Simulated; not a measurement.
## AlO: convergence with ecutrho ratio

Input of the first run (ecutrho ratio 4); the others differ in this setting and in those tied to it:

The input input.yaml:

```yaml
crystal:
  lattice:
    - [2.76919, 0.0, 0.0]
    - [0.0, 2.76919, 0.0]
    - [0.0, 0.0, 2.76919]
  atoms:
    - { symbol: Al, position: [0.487727, 0.493384, 0.495882] }
    - { symbol: O, position: [0.00031, 0.002871, -0.017363] }
hamiltonian:
  xc: pbe
  pseudopotentials: { kind: paw }
kpoints:
  mp_grid: { grid: [7, 7, 7] }
scf:
  occupations: { method: methfessel_paxton, width: 0.05 }
output:
  forces: true
  stress: true
  eigenvalues: true
basis:
  ecutrho_ratio: 4
```

Potentials or basis: built-in PAW.

Launch:

```console
$ dft run input.yaml --threads 2 --pin off --max-ram 5632MiB --backend cpu --events-out ev --progress --plain --runs-dir out
```

The cell isn't the ideal one: atoms moved at random, drawn with an rms of 0.05 Å.

The cell was built by a generator and needn't be a form met in nature.

Hardware: 2 threads of Arm Neoverse V1, on a shared host.

| ecutrho ratio | energy less the tightest run, at zero smearing (meV/atom) | SCF cycles | CPU time (s) | peak memory (GiB) |
| --- | --- | --- | --- | --- |
| 4 | 0.01 | 6 | 3 | 0.3 |
| 5 | 0.00 | 6 | 3 | 0.31 |
| 6 | 0.00 | 6 | 3 | 0.31 |
| 8 | 0.00 | 6 | 3.1 | 0.31 |
| 10 | 0.00 | 6 | 3.1 | 0.32 |
| 12 | 0.00 | 6 | 3.2 | 0.34 |

Against the tightest run, the energy stays within 1 meV/atom from 4 on. The tightest run that finished is the yardstick and may itself not be fully converged.

Caveat, for the tightest run too: an odd number of electrons without spin polarisation forces a metal; a magnetic or distorted state may lie lower.
